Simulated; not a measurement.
# InGa7As8: band edges up the ladder

Aim: the gap, band edges and levels at named points of InGa7As8.

Method: DFT PBEsol, scalar-relativistic, plane waves, PAW.

That is the level of the relaxation; later steps name their own.

## (1) Starting point

Symmetry: F-43m, No. 216, cubic system. Conventional cell: a = 11.403 Å, b = 11.403 Å, c = 11.403 Å, α = 90.00°, β = 90.00°, γ = 90.00°. In (site symmetry -43m) has 4 As at 2.47 Å as nearest neighbours. Around Ga (site symmetry 2mm) lie 4 As at 2.47 Å. Ga (site symmetry -43m) has 4 As at 2.47 Å as nearest neighbours. Around As (site symmetry 3m) lie 1 In at 2.47 Å and 3 Ga at 2.47 Å. As (site symmetry 3m) has 4 Ga at 2.47 Å as nearest neighbours.

As a file:

```
CELL_PARAMETERS angstrom
-5.70149 5.70149 0.00000
-5.70149 0.00000 5.70149
0.00000 5.70149 5.70149
ATOMIC_POSITIONS crystal
In 0.00000 0.00000 0.00000
Ga 0.50000 0.00000 0.00000
Ga 0.00000 0.50000 0.00000
Ga 0.00000 0.00000 0.50000
Ga 0.50000 0.50000 0.00000
Ga 0.50000 0.00000 0.50000
Ga 0.00000 0.50000 0.50000
Ga 0.50000 0.50000 0.50000
As 0.87500 0.87500 0.37500
As 0.37500 0.87500 0.37500
As 0.87500 0.37500 0.37500
As 0.87500 0.87500 0.87500
As 0.37500 0.37500 0.37500
As 0.37500 0.87500 0.87500
As 0.87500 0.37500 0.87500
As 0.37500 0.37500 0.87500
```

## (2) Probe: one point at the start

Contents of input.yaml:

```yaml
crystal:
  lattice:
    - [-5.7014875, 5.7014875, 0.0]
    - [-5.7014875, 0.0, 5.7014875]
    - [0.0, 5.7014875, 5.7014875]
  atoms:
    - { symbol: In, position: [0.0, 0.0, 0.0] }
    - { symbol: Ga, position: [0.5, 0.0, 0.0] }
    - { symbol: Ga, position: [0.0, 0.5, 0.0] }
    - { symbol: Ga, position: [0.0, 0.0, 0.5] }
    - { symbol: Ga, position: [0.5, 0.5, 0.0] }
    - { symbol: Ga, position: [0.5, 0.0, 0.5] }
    - { symbol: Ga, position: [0.0, 0.5, 0.5] }
    - { symbol: Ga, position: [0.5, 0.5, 0.5] }
    - { symbol: As, position: [0.875, 0.875, 0.375] }
    - { symbol: As, position: [0.375, 0.875, 0.375] }
    - { symbol: As, position: [0.875, 0.375, 0.375] }
    - { symbol: As, position: [0.875, 0.875, 0.875] }
    - { symbol: As, position: [0.375, 0.375, 0.375] }
    - { symbol: As, position: [0.375, 0.875, 0.875] }
    - { symbol: As, position: [0.875, 0.375, 0.875] }
    - { symbol: As, position: [0.375, 0.375, 0.875] }
basis:
  ecutwfc: 420
kpoints:
  mp_grid: { grid: [4, 4, 4] }
hamiltonian:
  xc: pbesol
scf:
  occupations: { method: gaussian, width: 0.1 }
output:
  forces: true
  stress: true
  eigenvalues: true
```

Run with:

```sh
> dft run input.yaml --threads 4 --pin off --max-ram 10240MiB --backend cpu --events-out ev --progress --plain --runs-dir out
```

Log, shortened:

```text
[...]
SCF converged after 8 iterations
Free energy (F): -70236.327368 eV
[...]
E sigma→0 (E₀):  -70236.327094 eV
Entropy (-TS):   -0.000548 eV (-0.034 meV/atom)
Fermi energy:    8.192260 eV
[...]
--- Forces (eV/Å), atoms counted from 1 ---
  atom   1  In    -0.00000000     0.00000000     0.00000000
  atom   2  Ga    -0.00000000     0.00000000    -0.08756977
  atom   3  Ga    -0.00000000    -0.08756977    -0.00000000
  atom   4  Ga     0.08756977     0.00000000     0.00000000
  atom   5  Ga    -0.08756977     0.00000000     0.00000000
  atom   6  Ga    -0.00000000     0.08756977     0.00000000
  atom   7  Ga    -0.00000000     0.00000000     0.08756977
  atom   8  Ga    -0.00000000     0.00000000     0.00000000
[...]
--- Stress (GPa, compression-positive) ---
        0.833882      -0.000000       0.000000
       -0.000000       0.833882      -0.000000
        0.000000      -0.000000       0.833882
  P = ⅓ Tr σ = 0.8339 GPa (8.339 kbar)
--- Band table (eV; the first three rows and the last of 8) ---
[...]
```

Wall time 20 s (4 threads of AMD EPYC (Zen 3), shared host); peak memory 1.3 GiB.

The probe gives pressure 0.8 GPa, largest force 1.48 eV/Å, gap on this mesh 0.26 eV. With stress or forces this large, a rough relaxation on a coarse mesh goes ahead of the careful one.

## (3) Rough relaxation on the coarse mesh

input.yaml: that of step 2 with these lines changed.

```diff
@@ -34 +34,6 @@
   eigenvalues: true
+relax:
+  adjacent_minimum: "off"
+  f_tol: 0.05
+  max_steps: 80
+  cell: { stress_tol: 0.5 }
```

Run with:

```sh
> dft run input.yaml --threads 4 --pin off --max-ram 10240MiB --backend cpu --events-out ev --progress --plain --runs-dir out
```

Log:

```text
Warning: RAYON_NUM_THREADS=4 ignored (pool sized by the plan → 4); use --threads N
Engine: dft, x86_64-unknown-linux-gnu
Pseudopotentials: kind: paw
Pseudopotential: In, paw, valence charge 13, recommended cutoff 420 eV (normal), In.paw
Pseudopotential: Ga, paw, valence charge 13, recommended cutoff 420 eV (normal), Ga.paw
Pseudopotential: As, paw, valence charge 15, recommended cutoff 420 eV (normal), As.paw
Functional definition: PBEsol
  exchange = pbesol_x
  correlation = pbesol_c
Crystal: 16 atoms, lattice volume = 370.676 Å³
Basis set: ecut = 420 eV, 7343 PW (Γ), exchange–correlation on 108×108×108 points (8 copies of the dense FFT grid, shifted against one another)
Bands: 135, of which v1, the nominal top of the filled ones, is band 112 counted from 1 (111 counted from 0)
Symmetry: 24 space group operations
Space group: F-43m (ITA 216), of the structure as read, at distance tolerance 7.2e-5 Å
k-points: 8 of 64 (time reversal used)
Non-local potential: In, projectors of the file, l = 0: 2, l = 1: 2, l = 2: 2, l = 3: 2
Non-local potential: Ga, projectors of the file, l = 0: 2, l = 1: 2, l = 2: 3, l = 3: 1
Non-local potential: As, projectors of the file, l = 0: 2, l = 1: 2, l = 2: 3, l = 3: 1
PAW form: soft (Blöchl's): semilocal exchange-correlation on the pseudo side does not see the compensation charge
PAW frozen core: In, regenerated for the run's functional, and the local potential with it (the file was generated under x = pbe(κ = 0.804, μ = 0.2195149727645171), c = pbe(β = 0.06672455060314922))
PAW frozen core: Ga, regenerated for the run's functional, and the local potential with it (the file was generated under x = pbe(κ = 0.804, μ = 0.2195149727645171), c = pbe(β = 0.06672455060314922))
PAW frozen core: As, regenerated for the run's functional, and the local potential with it (the file was generated under x = pbe(κ = 0.804, μ = 0.2195149727645171), c = pbe(β = 0.06672455060314922))
PAW one-centre angular grid: In, 590 points (default); XC on 64 Gauss nodes
PAW one-centre angular grid: Ga, 590 points (default); XC on 64 Gauss nodes
PAW one-centre angular grid: As, 590 points (default); XC on 64 Gauss nodes
Initial density: superposition of atomic densities (neutral atoms: chi_scale 0, normalization atom), corrected by the library's trained network
Initial wavefunctions: pseudopotential atomic-orbital guess
Functional: x = pbesol(κ = 0.804, μ = 0.12345679012345678), c = pbesol(β = 0.046)
SCF iter   1: F=—  HF=-70236.356368 eV  |F-HF|=—  |Δ(HF+E_count)|=         —  Δρ=3.38e-3  dr2=6.69e-2  ethr=1.77e-3  ⟨swp⟩=5.8  Hψ=3802  notcnv=0  defer=2
preconditioner: auto → Resta (q_TF=auto, 2.509 Å⁻¹)  ε∞=3.6  [insulator: Δε(μ)=0.250 eV  Ē_g=14.366 eV  σ=0.100 eV  W_gap=0.91  n_scr=112 (ndim 8)  ℏωp=23.1 eV  f_vac=0.090  D(μ)=0.12/eV (n_scr^D=0)  ε∞_Penn≈3.6]
SCF iter   2: F=—  HF=-70236.329592 eV  |F-HF|=—  |Δ(HF+E_count)|=   2.68e-2  Δρ=1.72e-3  dr2=1.67e-2  ethr=2.99e-5  ⟨swp⟩=2.5  Hψ=1988  notcnv=0  defer=2
SCF iter   3: F=—  HF=-70236.327343 eV  |F-HF|=—  |Δ(HF+E_count)|=   2.25e-3  Δρ=5.87e-4  dr2=1.83e-3  ethr=7.46e-6  ⟨swp⟩=2.0  Hψ=1530  notcnv=0  defer=2
SCF iter   4: F=—  HF=-70236.327312 eV  |F-HF|=—  |Δ(HF+E_count)|=   3.07e-5  Δρ=2.64e-4  dr2=4.25e-4  ethr=8.17e-7  ⟨swp⟩=2.0  Hψ=1530  notcnv=0  defer=2
SCF iter   5: F=—  HF=-70236.327325 eV  |F-HF|=—  |Δ(HF+E_count)|=   1.34e-5  Δρ=1.23e-4  dr2=5.98e-5  ethr=1.90e-7  ⟨swp⟩=2.0  Hψ=1530  notcnv=0  defer=2
SCF iter   6: F=—  HF=-70236.327365 eV  |F-HF|=—  |Δ(HF+E_count)|=   4.01e-5  Δρ=2.31e-5  dr2=1.60e-6  ethr=2.67e-8  ⟨swp⟩=2.0  Hψ=1527  notcnv=0  defer=2
SCF iter   7: F=—  HF=-70236.327368 eV  |F-HF|=—  |Δ(HF+E_count)|=   2.84e-6  Δρ=7.35e-6  dr2=1.64e-7  ethr=7.14e-10  ⟨swp⟩=2.0  Hψ=1851  notcnv=0  defer=2
SCF iter   8: F=-70236.327368 eV  HF=-70236.327368 eV  |F-HF|=9.53e-9  |Δ(HF+E_count)|=   2.10e-7  Δρ=1.59e-6  dr2=5.94e-9  ethr=4.46e-11  ⟨swp⟩=9.9  Hψ=5314  notcnv=0
SCF 1 converged in 8 iterations: F = -70236.327368 eV  dr2 = 5.94e-9
relax step   1: F+E_penalty+E_count = -70236.32736839 eV  Δ(F+E_penalty+E_count) = +0.000e0 eV  max|allowed force component| = 8.563e-1 eV/Å  Δτ_max = 0.0000 Å  P = +0.834 GPa  Ω = 370.676 Å³  (8 SCF iters, accepted)
[... 14 lines left out ...]
relax step   2: F+E_penalty+E_count = -70236.55424692 eV  Δ(F+E_penalty+E_count) = -2.269e-1 eV  max|allowed force component| = 3.007e-1 eV/Å  Δτ_max = 0.1392 Å  P = -0.364 GPa  Ω = 375.045 Å³  energy of the carried Pulay correction = -8.249e-4 eV  (7 SCF iters, dr2 threshold 1.60e-6 eV, accepted)
[... 10 lines left out ...]
relax step   3: F+E_penalty+E_count = -70236.60443905 eV  Δ(F+E_penalty+E_count) = -5.019e-2 eV  max|allowed force component| = 4.136e-2 eV/Å  Δτ_max = 0.0372 Å  P = -0.109 GPa  Ω = 373.790 Å³  energy of the carried Pulay correction = -5.890e-4 eV  (6 SCF iters, dr2 threshold 1.60e-6 eV, accepted)
[... 9 lines left out ...]
relax step   4: F+E_penalty+E_count = -70236.60496092 eV  Δ(F+E_penalty+E_count) = -5.219e-4 eV  max|allowed force component| = 4.136e-2 eV/Å  Δτ_max = 0.0000 Å  P = -0.108 GPa  Ω = 373.790 Å³  stress off target by 1.08e-1 GPa  SCF on the basis re-selected at this cell (its energy is not comparable with the rows above)  (4 SCF iters)
basis re-selected at this cell: Δ(F+E_penalty+E_count) = -5.219e-4 eV, ΔP = +0.000 GPa vs the last step (what re-selecting the basis moved, of the pressure what is left beyond the Pulay correction that the steps carried, after the strain that the cell walked since its last selection, with what the two solves' SCF thresholds leave and, on support functions, any second-order correction that the steps lacked; it is no measure of the basis error at this ecutwfc). The dense FFT grid was sized anew with the basis: this SCF ran on 60×60×60 points, the steps before it on 54×54×54, so part of this shift can come from that change (see relax.cell in the input reference). This SCF's stress stands 1.08e-1 GPa from its target on what of the cell is left free (relax.cell.stress_tol is 5.00e-1 GPa) and its largest allowed force component is 4.14e-2 eV/Å (relax.f_tol is 5.00e-2 eV/Å): within both
SCF converged after 4 iterations
Free energy (F): -70236.604961 eV
Harris-Foulkes:  -70236.604961 eV  (|F-HF|=1.01e-7)
Internal energy: -70236.603408 eV  (E = F + TS)
E sigma→0 (E₀):  -70236.604184 eV
Entropy (-TS):   -0.001553 eV (-0.097 meV/atom)
Fermi energy:    8.037934 eV
--- Per-component energies (eV) ---
  E_band       = -2546.280933
  E_kinetic    = 1881.773853
  E_local      = -30857.480976  (includes V_loc(G=0)·N_el)
  E_nonlocal   = -1995.542420
  E_hartree    = 15451.519989
  E_xc         = -1321.898254
  E_vxc        = -1139.955480  (∫ρ·V_xc dr)
  E_paw        = -32077.562611  (= ΣΔE_a)
  E_vpaw       = -1338.112192  (= ΣTr[D̂ρ^β])
  E_aug_tail   = -0.000865  (compensation charges beyond the density's cutoff)
  E_ewald      = -21331.420301
  E_core_change = 14.008177  (= ΣΔE_core)
  E_smearing   = -0.001553  (= −TS)
  E_closure    = 0.000000  (closes the sum)
  Σ components = -70236.604961   (vs F -70236.604961, Δ=0.00e0)
--- Forces (eV/Å), atoms counted from 1 ---
  atom   1  In    -0.00000000     0.00000000    -0.00000000
  atom   2  Ga    -0.00000000     0.00000000    -0.03217564
  atom   3  Ga    -0.00000000    -0.03217564     0.00000000
  atom   4  Ga     0.03217564     0.00000000     0.00000000
  atom   5  Ga    -0.03217564    -0.00000000     0.00000000
  atom   6  Ga    -0.00000000     0.03217564    -0.00000000
  atom   7  Ga    -0.00000000     0.00000000     0.03217564
  atom   8  Ga    -0.00000000     0.00000000     0.00000000
  atom   9  As    -0.04135979    -0.04135979    -0.04135979
  atom  10  As     0.00022082     0.00022082    -0.00022082
  atom  11  As     0.00022082    -0.00022082     0.00022082
  atom  12  As    -0.04135979     0.04135979     0.04135979
  atom  13  As    -0.00022082     0.00022082     0.00022082
  atom  14  As     0.04135979    -0.04135979     0.04135979
  atom  15  As     0.04135979     0.04135979    -0.04135979
  atom  16  As    -0.00022082    -0.00022082    -0.00022082
  max |Σ_I F_I| component: 4.40e-16 eV/Å
--- Stress (GPa, compression-positive) ---
       -0.108121       0.000000      -0.000000
        0.000000      -0.108121      -0.000000
       -0.000000      -0.000000      -0.108121
  P = ⅓ Tr σ = -0.1081 GPa (-1.081 kbar)
--- Band table (eV; the first three rows and the last of 8) ---
  k-point 0: bands = ["-27.3123", "-27.3118", "-27.3118", "-27.3116", "-27.3116", "-27.3116", "-27.3110", "-27.3110", "-27.3110", "-27.3106", "-27.3106", "-27.3106", "-27.3031", "-27.3031", "-27.3031", "-27.3029", "-27.3029", "-27.3025", "-27.3025", "-27.3025", "-27.1337", "-27.1337", "-27.1334", "-27.1334", "-27.1334", "-27.1328", "-27.1328", "-27.1328", "-27.1273", "-27.1263", "-27.1263", "-27.1263", "-27.1202", "-27.1202", "-27.1202", "-27.1201", "-27.1201", "-27.1192", "-27.1192", "-27.1192", "-6.9739", "-6.9739", "-6.9739", "-6.9400", "-6.9369", "-6.9369", "-6.9369", "-6.8736", "-6.8736", "-6.8736", "-6.8557", "-6.8557", "-6.8512", "-6.8512", "-6.8512", "-6.8460", "-6.8460", "-6.8460", "-6.8314", "-6.8314", "-6.8216", "-6.8216", "-6.8216", "-6.8146", "-6.8067", "-6.8067", "-6.7932", "-6.7932", "-6.7932", "-6.7905", "-6.7905", "-6.7905", "-6.7858", "-6.7838", "-6.7838", "-6.3323", "-6.3323", "-6.3323", "-6.1837", "-6.1837", "-4.6725", "-2.9638", "-2.9638", "-2.9638", "-2.9473", "-2.2431", "-2.2431", "-2.2431", "1.1183", "1.1183", "1.2309", "1.3619", "1.3619", "1.3619", "1.7856", "5.2622", "5.2622", "5.2622", "5.3182", "5.3182", "5.3182", "6.6597", "6.6597", "6.7598", "6.7598", "6.7598", "6.9410", "6.9410", "6.9410", "7.9345", "7.9345", "7.9345", "8.0937", "8.7331", "8.7331", "8.7331", "8.9922", "9.3175", "9.3175", "9.3175", "9.5390", "9.6066", "9.6066", "11.6280", "11.6280", "11.6280", "12.3913", "12.3913", "12.3913", "12.5890", "12.5890", "12.5890", "12.6476", "12.6476", "15.2384"]
[... 3 lines left out ...]
--- Relaxed structure (3 steps of the walk, 3 accepted, 1 SCFs on fresh bases) ---
  F+E_penalty+E_count = -70236.60496092 eV   max|allowed force component| = 4.136e-2 eV/Å   (the final SCF, on the basis selected at the relaxed cell)
  cell:  # Å, volume = 373.7903 Å³
    - [-5.717410244294013, 5.717410244294013, -4.331066227961252e-33]
    - [-5.717410244294013, -7.744965490001298e-33, 5.717410244294013]
    - [2.547686016447795e-33, 5.717410244294013, 5.717410244294013]
  atoms:
    - { symbol: In, position: [4.611411089259346e-19, 1.2360483332035158e-19, -9.983467306643826e-20] }
    - { symbol: Ga, position: [0.49960641454508525, 0.0003935854549146715, 0.0003935854549146715] }
    - { symbol: Ga, position: [0.00039358545491466335, 0.49960641454508525, 0.00039358545491466335] }
    - { symbol: Ga, position: [0.00039358545491466335, 0.00039358545491466335, 0.49960641454508525] }
    - { symbol: Ga, position: [0.49960641454508525, 0.49960641454508525, 0.0003935854549146911] }
    - { symbol: Ga, position: [0.49960641454508525, 0.0003935854549146911, 0.49960641454508525] }
    - { symbol: Ga, position: [0.0003935854549146911, 0.49960641454508525, 0.49960641454508525] }
    - { symbol: Ga, position: [0.49999999999999994, 0.49999999999999994, 0.49999999999999994] }
    - { symbol: As, position: [0.8698354807163906, 0.8698354807163906, 0.39049355785082773] }
    - { symbol: As, position: [0.37502038286600825, 0.874938851401975, 0.37502038286600825] }
    - { symbol: As, position: [0.874938851401975, 0.37502038286600825, 0.37502038286600825] }
    - { symbol: As, position: [0.8698354807163906, 0.8698354807163906, 0.8698354807163906] }
    - { symbol: As, position: [0.37502038286600825, 0.37502038286600825, 0.37502038286600825] }
    - { symbol: As, position: [0.39049355785082773, 0.8698354807163906, 0.8698354807163906] }
    - { symbol: As, position: [0.8698354807163906, 0.39049355785082773, 0.8698354807163906] }
    - { symbol: As, position: [0.37502038286600825, 0.37502038286600825, 0.874938851401975] }
```

It took 1.7 min on 4 threads of AMD EPYC (Zen 3), shared host; peak memory 1.4 GiB.

The steps of the relaxation:

| step | E - E(step 1) (eV/cell) | largest force component (eV/Å) | pressure (GPa) | volume (Å³) |
| --- | --- | --- | --- | --- |
| 1 | 0.0000 | 0.8563 | 0.83 | 370.68 |
| 2 | -0.2269 | 0.3007 | -0.36 | 375.04 |
| 3 | -0.2771 | 0.0414 | -0.11 | 373.79 |
| 4 | -0.2776 | 0.0414 | -0.11 | 373.79 |

Step 1 is the start. Step 4 repeats the geometry before it on a plane-wave basis chosen anew for that cell, so its energy need not be comparable with the rows above.

|  | before | after | change |
| --- | --- | --- | --- |
| a (Å) | 8.063 | 8.086 | +0.3 % |
| b (Å) | 8.063 | 8.086 | +0.3 % |
| c (Å) | 8.063 | 8.086 | +0.3 % |
| volume (Å³/atom) | 23.17 | 23.36 | +0.8 % |
| shortest distance (Å) | 2.469 | 2.446 | -0.9 % |
| space group (0.01 Å) | F-43m | F-43m | same |

Forces and stress were held to the start's 24 operations: a distortion of lower symmetry was not tested.

[end of part 1 of 2]
